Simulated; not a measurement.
# Ba3Zn2H3: from a guess to a relaxed structure, part 2 of 3

Where does this trial cell of Ba3Zn2H3 go when cell and atoms are let free?

DFT PBE, scalar-relativistic, plane waves, PAW. The steps go on from the part before.

## 3. Rough relaxation on the coarse mesh

Contents of input.yaml:

```yaml
crystal:
  lattice:
    - [5.68332933, 0.0, 0.0]
    - [0.0, 5.68332933, 0.0]
    - [0.0, 0.0, 5.68332933]
  atoms:
    - { symbol: Ba, position: [0.0, 0.5, 0.5] }
    - { symbol: Ba, position: [0.5, 0.0, 0.5] }
    - { symbol: Ba, position: [0.5, 0.5, 0.0] }
    - { symbol: Zn, position: [0.5, 0.5, 0.5] }
    - { symbol: Zn, position: [0.0, 0.0, 0.0] }
    - { symbol: H, position: [0.5, 0.0, 0.0] }
    - { symbol: H, position: [0.0, 0.5, 0.0] }
    - { symbol: H, position: [0.0, 0.0, 0.5] }
basis:
  ecutwfc: 420
kpoints:
  mp_grid: { grid: [4, 4, 4] }
hamiltonian:
  xc: pbe
scf:
  occupations: { method: gaussian, width: 0.1 }
  lower_state_search: "off"
output:
  forces: true
  stress: true
  eigenvalues: true
relax:
  adjacent_minimum: "off"
  f_tol: 0.04
  max_steps: 70
  cell: { stress_tol: 0.4 }
```

Launch:

```console
$ dft run input.yaml --threads 1 --pin off --max-ram 2560MiB --backend cpu --events-out ev --progress --plain --runs-dir out
```

What it wrote:

```text
Warning: RAYON_NUM_THREADS=1 ignored (pool sized by the plan → 1); use --threads N
Engine: dft, x86_64-unknown-linux-gnu
Pseudopotentials: kind: paw
Pseudopotential: Ba, paw, valence charge 10, recommended cutoff 420 eV (normal), Ba.paw
Pseudopotential: Zn, paw, valence charge 12, recommended cutoff 420 eV (normal), Zn.paw
Pseudopotential: H, paw, valence charge 1, recommended cutoff 420 eV (normal), H.paw
Functional definition: PBE
  parameter kappa = 0.804
  parameter beta = 0.06672455060314922
  exchange = pbe_x(kappa = kappa, mu = beta*pi^2/3)
  correlation = pbe_c(beta = beta)
Crystal: 8 atoms, lattice volume = 183.573 Å³
Basis set: ecut = 420 eV, 3695 PW (Γ), exchange–correlation on 80×80×80 points (8 copies of the dense FFT grid, shifted against one another)
Bands: 37, of which v1, the nominal top of the filled ones, is band 29 counted from 1 (28 counted from 0)
Symmetry: 48 space group operations
Space group: Pm-3m (ITA 221), of the structure as read, at distance tolerance 5.7e-5 Å
k-points: 10 of 64
Non-local potential: Ba, projectors of the file, l = 0: 3, l = 1: 2, l = 2: 2, l = 3: 2
Non-local potential: Zn, projectors of the file, l = 0: 2, l = 1: 2, l = 2: 3, l = 3: 1
Non-local potential: H, projectors of the file, l = 0: 2, l = 1: 1
PAW form: soft (Blöchl's): semilocal exchange-correlation on the pseudo side does not see the compensation charge
PAW one-centre angular grid: Ba, 194 points (default); XC on 64 Gauss nodes
PAW one-centre angular grid: Zn, 590 points (default); XC on 64 Gauss nodes
PAW one-centre angular grid: H, 110 points (default); XC on 64 Gauss nodes
Initial density: superposition of atomic densities (neutral atoms: chi_scale 0, normalization atom), corrected by the library's trained network
Initial wavefunctions: pseudopotential atomic-orbital guess
Functional: x = pbe(κ = 0.804, μ = 0.2195149727645171), c = pbe(β = 0.06672455060314922)
SCF iter   1: F=—  HF=-24532.915161 eV  |F-HF|=—  |Δ(HF+E_count)|=         —  Δρ=4.05e-3  dr2=8.84e-2  ethr=1.77e-3  ⟨swp⟩=11.6  Hψ=2226  notcnv=0  defer=1
preconditioner: auto → Kerker (q_TF=auto, 2.245 Å⁻¹)  [metal: Δε(μ)=0.081 eV  Ē_g=10.131 eV  σ=0.100 eV  W_gap=0.42  n_scr=32 (ndim 8)  ℏωp=19.6 eV  f_vac=0.000  D(μ)=4.50/eV (n_scr^D=26)]
SCF iter   2: F=—  HF=-24532.904048 eV  |F-HF|=—  |Δ(HF+E_count)|=   1.11e-2  Δρ=2.67e-3  dr2=3.83e-2  ethr=1.55e-4  ⟨swp⟩=1.0  Hψ=450  notcnv=0  defer=1
preconditioner: auto → Resta (q_TF=auto, 2.245 Å⁻¹)  ε∞=4.7  [insulator: Δε(μ)=0.120 eV  Ē_g=10.119 eV  σ=0.100 eV  W_gap=0.60  n_scr=32 (ndim 8)  ℏωp=19.6 eV  f_vac=0.000  D(μ)=5.02/eV (n_scr^D=32)  ε∞_Penn≈4.7]
SCF iter   3: F=—  HF=-24532.897362 eV  |F-HF|=—  |Δ(HF+E_count)|=   6.69e-3  Δρ=1.01e-3  dr2=1.03e-3  ethr=6.73e-5  ⟨swp⟩=2.0  Hψ=523  notcnv=0  defer=1
SCF iter   4: F=—  HF=-24532.896978 eV  |F-HF|=—  |Δ(HF+E_count)|=   3.84e-4  Δρ=3.01e-4  dr2=2.42e-4  ethr=1.81e-6  ⟨swp⟩=2.0  Hψ=529  notcnv=0  defer=1
SCF iter   5: F=—  HF=-24532.897021 eV  |F-HF|=—  |Δ(HF+E_count)|=   4.24e-5  Δρ=1.13e-4  dr2=5.04e-5  ethr=4.25e-7  ⟨swp⟩=2.0  Hψ=558  notcnv=0  defer=2
SCF iter   6: F=—  HF=-24532.897070 eV  |F-HF|=—  |Δ(HF+E_count)|=   4.98e-5  Δρ=6.73e-5  dr2=9.59e-6  ethr=8.84e-8  ⟨swp⟩=2.1  Hψ=575  notcnv=0  defer=4
SCF iter   7: F=—  HF=-24532.897069 eV  |F-HF|=—  |Δ(HF+E_count)|=   1.52e-6  Δρ=2.23e-5  dr2=1.39e-6  ethr=1.68e-8  ⟨swp⟩=2.0  Hψ=495  notcnv=0  defer=6
SCF iter   8: F=-24532.897069 eV  HF=-24532.897069 eV  |F-HF|=5.66e-9  |Δ(HF+E_count)|=   3.13e-7  Δρ=6.69e-6  dr2=5.86e-8  ethr=1.75e-10  ⟨swp⟩=9.6  Hψ=2018  notcnv=0
SCF 1 converged in 8 iterations: F = -24532.897069 eV  dr2 = 5.86e-8
relax step   1: F+E_penalty+E_count = -24532.89706929 eV  Δ(F+E_penalty+E_count) = +0.000e0 eV  max|allowed force component| = 9.353e-29 eV/Å  Δτ_max = 0.0000 Å  P = +6.565 GPa  Ω = 183.573 Å³  (8 SCF iters, dr2 threshold 1.00e-7 eV, accepted)
Crystal: 8 atoms, lattice volume = 211.750 Å³
Basis set: ecut = 420 eV, 4139 PW (Γ), exchange–correlation on 80×80×80 points (8 copies of the dense FFT grid, shifted against one another)
Initial density: handed on by an earlier stage of this run
Initial wavefunctions: those handed on with the density
iter 1 solved again at ethr=6.14e-4 eV; its pass at ethr=3.10e-3 eV (dr2=3.50e-1 eV) is discarded
SCF iter   1: F=—  HF=-24533.756346 eV  |F-HF|=—  |Δ(HF+E_count)|=         —  Δρ=1.14e-2  dr2=3.51e-1  ethr=6.14e-4  ⟨swp⟩=1.2  Hψ=2490  notcnv=0
preconditioner: auto → Resta (q_TF=auto, 2.192 Å⁻¹)  ε∞=4.2  [insulator: Δε(μ)=0.123 eV  Ē_g=10.204 eV  σ=0.100 eV  W_gap=0.59  n_scr=32 (ndim 8)  ℏωp=18.2 eV  f_vac=0.000  D(μ)=4.75/eV (n_scr^D=26)  ε∞_Penn≈4.2]
SCF iter   2: F=—  HF=-24533.659808 eV  |F-HF|=—  |Δ(HF+E_count)|=   9.65e-2  Δρ=3.99e-3  dr2=5.01e-2  ethr=6.14e-4  ⟨swp⟩=2.7  Hψ=652  notcnv=0
SCF iter   3: F=—  HF=-24533.636970 eV  |F-HF|=—  |Δ(HF+E_count)|=   2.28e-2  Δρ=2.51e-3  dr2=2.55e-2  ethr=8.79e-5  ⟨swp⟩=2.0  Hψ=718  notcnv=0
SCF iter   4: F=—  HF=-24533.628453 eV  |F-HF|=—  |Δ(HF+E_count)|=   8.52e-3  Δρ=8.72e-4  dr2=1.80e-3  ethr=4.48e-5  ⟨swp⟩=2.0  Hψ=508  notcnv=0
SCF iter   5: F=—  HF=-24533.628594 eV  |F-HF|=—  |Δ(HF+E_count)|=   1.41e-4  Δρ=5.86e-4  dr2=5.25e-4  ethr=3.16e-6  ⟨swp⟩=2.0  Hψ=636  notcnv=0  defer=4
SCF iter   6: F=—  HF=-24533.628368 eV  |F-HF|=—  |Δ(HF+E_count)|=   2.26e-4  Δρ=1.24e-4  dr2=2.61e-5  ethr=9.22e-7  ⟨swp⟩=2.3  Hψ=524  notcnv=0  defer=4
SCF iter   7: F=—  HF=-24533.628379 eV  |F-HF|=—  |Δ(HF+E_count)|=   1.06e-5  Δρ=4.03e-5  dr2=6.74e-6  ethr=4.59e-8  ⟨swp⟩=2.0  Hψ=584  notcnv=0  defer=4
SCF iter   8: F=-24533.628381 eV  HF=-24533.628381 eV  |F-HF|=1.11e-7  |Δ(HF+E_count)|=   2.08e-6  Δρ=1.36e-5  dr2=2.94e-7  ethr=1.40e-9  ⟨swp⟩=10.2  Hψ=2333  notcnv=0
SCF 2 converged in 8 iterations: F = -24533.628381 eV  dr2 = 2.94e-7
relax step   2: F+E_penalty+E_count = -24533.62838085 eV  Δ(F+E_penalty+E_count) = -7.313e-1 eV  max|allowed force component| = 1.185e-29 eV/Å  Δτ_max = 0.0000 Å  P = +2.144 GPa  Ω = 211.750 Å³  energy of the carried Pulay correction = -6.837e-3 eV  (8 SCF iters, dr2 threshold 8.00e-7 eV, accepted)
Crystal: 8 atoms, lattice volume = 228.735 Å³
Basis set: ecut = 420 eV, 4457 PW (Γ), exchange–correlation on 80×80×80 points (8 copies of the dense FFT grid, shifted against one another)
iter 1 solved again at ethr=1.77e-4 eV; its pass at ethr=3.10e-3 eV (dr2=1.01e-1 eV) is discarded
SCF iter   1: F=—  HF=-24533.788165 eV  |F-HF|=—  |Δ(HF+E_count)|=         —  Δρ=5.70e-3  dr2=1.02e-1  ethr=1.77e-4  ⟨swp⟩=1.6  Hψ=2311  notcnv=0
preconditioner: auto → Resta (q_TF=auto, 2.164 Å⁻¹)  ε∞=4.1  [insulator: Δε(μ)=0.114 eV  Ē_g=9.975 eV  σ=0.100 eV  W_gap=0.54  n_scr=32 (ndim 8)  ℏωp=17.5 eV  f_vac=0.000  D(μ)=4.19/eV (n_scr^D=26)  ε∞_Penn≈4.1]
SCF iter   2: F=—  HF=-24533.760898 eV  |F-HF|=—  |Δ(HF+E_count)|=   2.73e-2  Δρ=1.94e-3  dr2=2.02e-2  ethr=1.77e-4  ⟨swp⟩=2.0  Hψ=558  notcnv=0
SCF iter   3: F=—  HF=-24533.753301 eV  |F-HF|=—  |Δ(HF+E_count)|=   7.60e-3  Δρ=1.37e-3  dr2=1.01e-2  ethr=3.54e-5  ⟨swp⟩=2.0  Hψ=605  notcnv=0
SCF iter   4: F=—  HF=-24533.749999 eV  |F-HF|=—  |Δ(HF+E_count)|=   3.30e-3  Δρ=5.13e-4  dr2=7.14e-4  ethr=1.76e-5  ⟨swp⟩=2.0  Hψ=513  notcnv=0
SCF iter   5: F=—  HF=-24533.750084 eV  |F-HF|=—  |Δ(HF+E_count)|=   8.48e-5  Δρ=3.73e-4  dr2=2.49e-4  ethr=1.25e-6  ⟨swp⟩=2.2  Hψ=581  notcnv=0
SCF iter   6: F=—  HF=-24533.749990 eV  |F-HF|=—  |Δ(HF+E_count)|=   9.43e-5  Δρ=9.14e-5  dr2=1.93e-5  ethr=4.38e-7  ⟨swp⟩=2.2  Hψ=610  notcnv=0
SCF iter   7: F=—  HF=-24533.750002 eV  |F-HF|=—  |Δ(HF+E_count)|=   1.19e-5  Δρ=2.82e-5  dr2=2.29e-6  ethr=3.38e-8  ⟨swp⟩=2.0  Hψ=677  notcnv=0  defer=2
SCF iter   8: F=-24533.750003 eV  HF=-24533.750003 eV  |F-HF|=4.66e-10  |Δ(HF+E_count)|=   1.02e-6  Δρ=8.91e-6  dr2=1.17e-7  ethr=1.40e-9  ⟨swp⟩=11.8  Hψ=2255  notcnv=0
SCF 3 converged in 8 iterations: F = -24533.750003 eV  dr2 = 1.17e-7
relax step   3: F+E_penalty+E_count = -24533.75000282 eV  Δ(F+E_penalty+E_count) = -1.216e-1 eV  max|allowed force component| = 5.904e-30 eV/Å  Δτ_max = 0.0000 Å  P = +0.319 GPa  Ω = 228.735 Å³  energy of the carried Pulay correction = -1.051e-2 eV  (8 SCF iters, dr2 threshold 8.00e-7 eV, accepted)
Basis set: ecut = 420 eV, 4457 PW (Γ), exchange–correlation on 90×90×90 points (8 copies of the dense FFT grid, shifted against one another)
Initial wavefunctions: pseudopotential atomic-orbital guess (no wavefunctions were taken with the density)
iter 1 solved again at ethr=2.51e-7 eV; its pass at ethr=3.10e-3 eV (dr2=1.43e-4 eV) is discarded
SCF iter   1: F=—  HF=-24533.734433 eV  |F-HF|=—  |Δ(HF+E_count)|=         —  Δρ=1.01e-3  dr2=1.30e-4  ethr=2.51e-7  ⟨swp⟩=3.0  Hψ=3221  notcnv=0
preconditioner: auto → Resta (q_TF=auto, 2.164 Å⁻¹)  ε∞=4.2  [insulator: Δε(μ)=0.115 eV  Ē_g=9.824 eV  σ=0.100 eV  W_gap=0.54  n_scr=32 (ndim 8)  ℏωp=17.5 eV  f_vac=0.000  D(μ)=4.13/eV (n_scr^D=26)  ε∞_Penn≈4.2]
SCF iter   2: F=—  HF=-24533.760082 eV  |F-HF|=—  |Δ(HF+E_count)|=   2.56e-2  Δρ=5.08e-4  dr2=2.65e-5  ethr=2.27e-7  ⟨swp⟩=2.0  Hψ=589  notcnv=0
SCF iter   3: F=—  HF=-24533.767127 eV  |F-HF|=—  |Δ(HF+E_count)|=   7.04e-3  Δρ=2.15e-4  dr2=5.28e-6  ethr=4.64e-8  ⟨swp⟩=2.0  Hψ=536  notcnv=0
SCF iter   4: F=—  HF=-24533.768504 eV  |F-HF|=—  |Δ(HF+E_count)|=   1.38e-3  Δρ=5.99e-5  dr2=1.62e-6  ethr=9.26e-9  ⟨swp⟩=2.0  Hψ=536  notcnv=0
SCF iter   5: F=—  HF=-24533.768589 eV  |F-HF|=—  |Δ(HF+E_count)|=   8.53e-5  Δρ=1.63e-5  dr2=2.33e-7  ethr=2.84e-9  ⟨swp⟩=2.0  Hψ=535  notcnv=0
SCF iter   6: F=—  HF=-24533.768595 eV  |F-HF|=—  |Δ(HF+E_count)|=   5.68e-6  Δρ=3.77e-6  dr2=4.06e-8  ethr=4.10e-10  ⟨swp⟩=2.0  Hψ=470  notcnv=0
SCF iter   7: F=-24533.768595 eV  HF=-24533.768595 eV  |F-HF|=2.99e-8  |Δ(HF+E_count)|=   3.14e-8  Δρ=1.48e-6  dr2=4.38e-9  ethr=8.98e-12  ⟨swp⟩=3.4  Hψ=1571  notcnv=0
SCF 4 converged in 7 iterations: F = -24533.768595 eV  dr2 = 4.38e-9
relax step   4: F+E_penalty+E_count = -24533.76859506 eV  Δ(F+E_penalty+E_count) = -1.859e-2 eV  max|allowed force component| = 9.213e-30 eV/Å  Δτ_max = 0.0000 Å  P = +0.403 GPa  Ω = 228.735 Å³  stress off target by 4.03e-1 GPa  SCF on the basis re-selected at this cell (its energy is not comparable with the rows above)  (7 SCF iters)
basis re-selected at this cell: Δ(F+E_penalty+E_count) = -1.859e-2 eV, ΔP = +0.084 GPa vs the last step (what re-selecting the basis moved, of the pressure what is left beyond the Pulay correction that the steps carried, after the strain that the cell walked since its last selection, with what the two solves' SCF thresholds leave and, on support functions, any second-order correction that the steps lacked; it is no measure of the basis error at this ecutwfc). The dense FFT grid was sized anew with the basis: this SCF ran on 45×45×45 points, the steps before it on 40×40×40, so part of this shift can come from that change (see relax.cell in the input reference). This SCF's stress stands 4.03e-1 GPa from its target on what of the cell is left free (relax.cell.stress_tol is 4.00e-1 GPa) and its largest allowed force component is 9.21e-30 eV/Å (relax.f_tol is 4.00e-2 eV/Å): not within both, so this SCF does not close the relaxation
Crystal: 8 atoms, lattice volume = 232.847 Å³
Basis set: ecut = 420 eV, 4553 PW (Γ), exchange–correlation on 90×90×90 points (8 copies of the dense FFT grid, shifted against one another)
iter 1 solved again at ethr=8.40e-6 eV; its pass at ethr=3.10e-3 eV (dr2=4.79e-3 eV) is discarded
SCF iter   1: F=—  HF=-24533.775520 eV  |F-HF|=—  |Δ(HF+E_count)|=         —  Δρ=1.25e-3  dr2=4.98e-3  ethr=8.40e-6  ⟨swp⟩=2.0  Hψ=1925  notcnv=0
preconditioner: auto → Resta (q_TF=auto, 2.158 Å⁻¹)  ε∞=4.1  [insulator: Δε(μ)=0.112 eV  Ē_g=9.837 eV  σ=0.100 eV  W_gap=0.54  n_scr=32 (ndim 8)  ℏωp=17.4 eV  f_vac=0.000  D(μ)=4.19/eV (n_scr^D=26)  ε∞_Penn≈4.1]
SCF iter   2: F=—  HF=-24533.774210 eV  |F-HF|=—  |Δ(HF+E_count)|=   1.31e-3  Δρ=4.55e-4  dr2=9.94e-4  ethr=8.40e-6  ⟨swp⟩=2.0  Hψ=520  notcnv=0
SCF iter   3: F=—  HF=-24533.773840 eV  |F-HF|=—  |Δ(HF+E_count)|=   3.70e-4  Δρ=3.10e-4  dr2=5.14e-4  ethr=1.74e-6  ⟨swp⟩=2.0  Hψ=498  notcnv=0
SCF iter   4: F=—  HF=-24533.773670 eV  |F-HF|=—  |Δ(HF+E_count)|=   1.70e-4  Δρ=1.20e-4  dr2=4.23e-5  ethr=9.02e-7  ⟨swp⟩=2.0  Hψ=520  notcnv=0
SCF iter   5: F=—  HF=-24533.773635 eV  |F-HF|=—  |Δ(HF+E_count)|=   3.47e-5  Δρ=9.32e-5  dr2=1.62e-5  ethr=7.42e-8  ⟨swp⟩=2.0  Hψ=536  notcnv=0
SCF iter   6: F=—  HF=-24533.773628 eV  |F-HF|=—  |Δ(HF+E_count)|=   6.93e-6  Δρ=1.98e-5  dr2=9.41e-7  ethr=2.85e-8  ⟨swp⟩=2.0  Hψ=509  notcnv=0
SCF iter   7: F=-24533.773629 eV  HF=-24533.773629 eV  |F-HF|=6.55e-8  |Δ(HF+E_count)|=   7.30e-7  Δρ=6.79e-6  dr2=1.06e-7  ethr=7.12e-10  ⟨swp⟩=6.2  Hψ=1680  notcnv=0
SCF 5 converged in 7 iterations: F = -24533.773629 eV  dr2 = 1.06e-7
relax step   5: F+E_penalty+E_count = -24533.77362887 eV  Δ(F+E_penalty+E_count) = -5.034e-3 eV  max|allowed force component| = 3.588e-29 eV/Å  Δτ_max = 0.0000 Å  P = +0.062 GPa  Ω = 232.847 Å³  energy of the carried Pulay correction = -8.652e-4 eV  (7 SCF iters, dr2 threshold 4.06e-7 eV, accepted)
iter 1 solved again at ethr=2.64e-8 eV; its pass at ethr=3.10e-3 eV (dr2=1.51e-5 eV) is discarded
SCF iter   1: F=—  HF=-24533.772815 eV  |F-HF|=—  |Δ(HF+E_count)|=         —  Δρ=1.64e-4  dr2=1.71e-6  ethr=2.64e-8  ⟨swp⟩=4.0  Hψ=3361  notcnv=0
preconditioner: auto → Resta (q_TF=auto, 2.158 Å⁻¹)  ε∞=4.1  [insulator: Δε(μ)=0.113 eV  Ē_g=9.802 eV  σ=0.100 eV  W_gap=0.54  n_scr=32 (ndim 8)  ℏωp=17.4 eV  f_vac=0.000  D(μ)=4.18/eV (n_scr^D=26)  ε∞_Penn≈4.1]
SCF iter   2: F=—  HF=-24533.774020 eV  |F-HF|=—  |Δ(HF+E_count)|=   1.20e-3  Δρ=8.39e-5  dr2=6.42e-7  ethr=3.00e-9  ⟨swp⟩=2.5  Hψ=593  notcnv=0
SCF iter   3: F=—  HF=-24533.774437 eV  |F-HF|=—  |Δ(HF+E_count)|=   4.17e-4  Δρ=1.53e-5  dr2=1.34e-7  ethr=1.13e-9  ⟨swp⟩=2.0  Hψ=536  notcnv=0
SCF iter   4: F=—  HF=-24533.774447 eV  |F-HF|=—  |Δ(HF+E_count)|=   9.59e-6  Δρ=2.99e-6  dr2=1.28e-8  ethr=2.35e-10  ⟨swp⟩=2.0  Hψ=517  notcnv=0
SCF iter   5: F=-24533.774447 eV  HF=-24533.774447 eV  |F-HF|=1.78e-9  |Δ(HF+E_count)|=   1.62e-7  Δρ=1.25e-6  dr2=3.97e-9  ethr=8.98e-12  ⟨swp⟩=7.3  Hψ=1581  notcnv=0
SCF 6 converged in 5 iterations: F = -24533.774447 eV  dr2 = 3.97e-9
relax step   6: F+E_penalty+E_count = -24533.77444692 eV  Δ(F+E_penalty+E_count) = -8.181e-4 eV  max|allowed force component| = 5.897e-29 eV/Å  Δτ_max = 0.0000 Å  P = +0.061 GPa  Ω = 232.847 Å³  stress off target by 6.12e-2 GPa  SCF on the basis re-selected at this cell (its energy is not comparable with the rows above)  (5 SCF iters)
basis re-selected at this cell: Δ(F+E_penalty+E_count) = -8.181e-4 eV, ΔP = -0.001 GPa vs the last step (what re-selecting the basis moved, of the pressure what is left beyond the Pulay correction that the steps carried, after the strain that the cell walked since its last selection, with what the two solves' SCF thresholds leave and, on support functions, any second-order correction that the steps lacked; it is no measure of the basis error at this ecutwfc). This SCF's stress stands 6.12e-2 GPa from its target on what of the cell is left free (relax.cell.stress_tol is 4.00e-1 GPa) and its largest allowed force component is 5.90e-29 eV/Å (relax.f_tol is 4.00e-2 eV/Å): within both
SCF converged after 5 iterations
Free energy (F): -24533.774447 eV
Harris-Foulkes:  -24533.774447 eV  (|F-HF|=1.78e-9)
Internal energy: -24533.753536 eV  (E = F + TS)
E sigma→0 (E₀):  -24533.763991 eV
Entropy (-TS):   -0.020911 eV (-2.614 meV/atom)
Fermi energy:    5.790184 eV
--- Per-component energies (eV) ---
  E_band       = -256.372750
  E_kinetic    = 801.048182
  E_local      = -5490.220558  (includes V_loc(G=0)·N_el)
  E_nonlocal   = 1394.312434
  E_hartree    = 2233.580368
  E_xc         = -802.368250
  E_vxc        = -540.743296  (∫ρ·V_xc dr)
  E_paw        = -19325.641788  (= ΣΔE_a)
  E_vpaw       = -887.929285  (= ΣTr[D̂ρ^β])
  E_aug_tail   = -0.003777  (compensation charges beyond the density's cutoff)
  E_ewald      = -3344.460147
  E_smearing   = -0.020911  (= −TS)
  E_closure    = 0.000000  (closes the sum)
  Σ components = -24533.774447   (vs F -24533.774447, Δ=0.00e0)
--- Forces (eV/Å), atoms counted from 1 ---
  atom   1  Ba    -0.00000000    -0.00000000     0.00000000
  atom   2  Ba     0.00000000     0.00000000     0.00000000
  atom   3  Ba     0.00000000     0.00000000     0.00000000
  atom   4  Zn     0.00000000     0.00000000    -0.00000000
  atom   5  Zn     0.00000000     0.00000000     0.00000000
  atom   6  H     -0.00000000     0.00000000     0.00000000
  atom   7  H     -0.00000000     0.00000000     0.00000000
  atom   8  H      0.00000000     0.00000000    -0.00000000
  max |Σ_I F_I| component: 6.68e-29 eV/Å
--- Stress (GPa, compression-positive) ---
        0.061206       0.000000      -0.000000
        0.000000       0.061206      -0.000000
        0.000000      -0.000000       0.061206
  P = ⅓ Tr σ = 0.0612 GPa (0.612 kbar)
--- Band table (eV; the first three rows and the last of 10) ---
  k-point 0: bands = ["-22.6829", "-22.6220", "-22.6220", "-8.1302", "-8.1302", "-8.1302", "-7.8031", "-7.8031", "-7.8031", "-7.7003", "-7.7003", "-7.7003", "-1.6580", "-1.6580", "-1.6130", "-1.6130", "-1.6130", "-0.7606", "-0.7606", "-0.7559", "-0.7559", "-0.7559", "0.6601", "1.4464", "2.9815", "2.9815", "5.5675", "6.4249", "6.4249", "6.4249", "7.0519", "7.0519", "7.0519", "8.4491", "8.4491", "8.4491", "9.0333"]
  k-point 1: bands = ["-22.6750", "-22.6295", "-22.6219", "-8.1001", "-8.1001", "-8.0965", "-7.8170", "-7.8170", "-7.8119", "-7.7825", "-7.7209", "-7.7209", "-1.6580", "-1.6161", "-1.6128", "-1.6038", "-1.6038", "-0.7585", "-0.7559", "-0.7550", "-0.7550", "-0.7549", "0.9918", "1.6485", "2.8511", "3.1890", "5.1947", "6.3965", "6.3965", "6.5241", "6.5315", "6.8448", "6.8448", "7.8475", "8.4969", "8.4969", "8.6283"]
  k-point 2: bands = ["-22.6626", "-22.6416", "-22.6218", "-8.0616", "-8.0616", "-8.0281", "-7.8985", "-7.8433", "-7.8433", "-7.8206", "-7.7373", "-7.7373", "-1.6579", "-1.6127", "-1.5947", "-1.5947", "-1.5791", "-0.7565", "-0.7558", "-0.7540", "-0.7540", "-0.7492", "1.5172", "1.8273", "2.5908", "3.4300", "5.0921", "5.6173", "6.3900", "6.3900", "6.6480", "6.6624", "6.6624", "7.4128", "8.2769", "8.5232", "8.5232"]
  k-point 9: bands = ["-22.6411", "-22.6411", "-22.6411", "-8.4473", "-8.0390", "-8.0390", "-8.0390", "-7.7928", "-7.7928", "-7.6693", "-7.6693", "-7.6693", "-1.5792", "-1.5792", "-1.5792", "-1.5064", "-1.5064", "-0.7572", "-0.7572", "-0.7572", "-0.7436", "-0.7436", "2.7214", "3.1870", "3.4486", "3.4486", "3.4486", "4.5073", "4.5073", "4.5073", "7.7252", "7.7252", "7.7252", "7.7465", "7.7465", "7.7465", "8.3392"]
--- Relaxed structure (4 steps of the walk, 4 accepted, 2 SCFs on fresh bases) ---
  F+E_penalty+E_count = -24533.77444692 eV   max|allowed force component| = 5.897e-29 eV/Å   (the final SCF, on the basis selected at the relaxed cell)
  cell:  # Å, volume = 232.8467 Å³
    - [6.152099333960072, -7.832115107174759e-33, -7.7037197775489426e-34]
    - [-6.034580492413339e-33, 6.152099333960072, 2.5679065925163143e-34]
    - [-7.7037197775489426e-34, 2.5679065925163143e-34, 6.152099333960072]
  atoms:
    - { symbol: Ba, position: [-2.7285720372389207e-46, 0.49999999999999994, 0.49999999999999994] }
    - { symbol: Ba, position: [0.49999999999999994, 3.8861998884740525e-48, 0.49999999999999994] }
    - { symbol: Ba, position: [0.49999999999999994, 0.49999999999999994, 1.3818193551176651e-47] }
    - { symbol: Zn, position: [0.49999999999999994, 0.49999999999999994, 0.49999999999999994] }
    - { symbol: Zn, position: [8.776180381298667e-46, -1.8785175529223587e-46, 1.3804957022116885e-47] }
    - { symbol: H, position: [0.49999999999999994, -2.334927250736542e-47, -6.724676010591964e-48] }
    - { symbol: H, position: [2.151041038682199e-46, 0.49999999999999994, -4.783447001652003e-47] }
    - { symbol: H, position: [5.831972597421171e-47, -2.3477565213449847e-47, 0.49999999999999994] }
```

Run time: 20 s. Hardware: 1 thread of Intel Xeon Platinum 8488C (Sapphire Rapids), shared host; peak memory 0.54 GiB.

Step by step:

```csv
step,E - E(step 1) (eV/cell),largest force component (eV/Å),pressure (GPa),volume (Å³)
1,0.0000,0.0000,6.57,183.57
2,-0.7313,0.0000,2.14,211.75
3,-0.8529,0.0000,0.32,228.74
4,-0.8715,0.0000,0.40,228.74
5,-0.8766,0.0000,0.06,232.85
6,-0.8774,0.0000,0.06,232.85
```

Step 1 is the start. Steps 4, 6 each repeat the geometry before them on a plane-wave basis chosen anew, so the energy can jump there without any move.

|  | before | after | change |
| --- | --- | --- | --- |
| a (Å) | 5.683 | 6.152 | +8.2 % |
| b (Å) | 5.683 | 6.152 | +8.2 % |
| c (Å) | 5.683 | 6.152 | +8.2 % |
| volume (Å³/atom) | 22.95 | 29.11 | +26.8 % |
| shortest distance (Å) | 2.842 | 3.076 | +8.2 % |
| space group (0.01 Å) | Pm-3m | Pm-3m | same |

Forces and stress were held to the start's 48 operations: a distortion of lower symmetry was not tested.

(Part 2 of 3 ends here.)
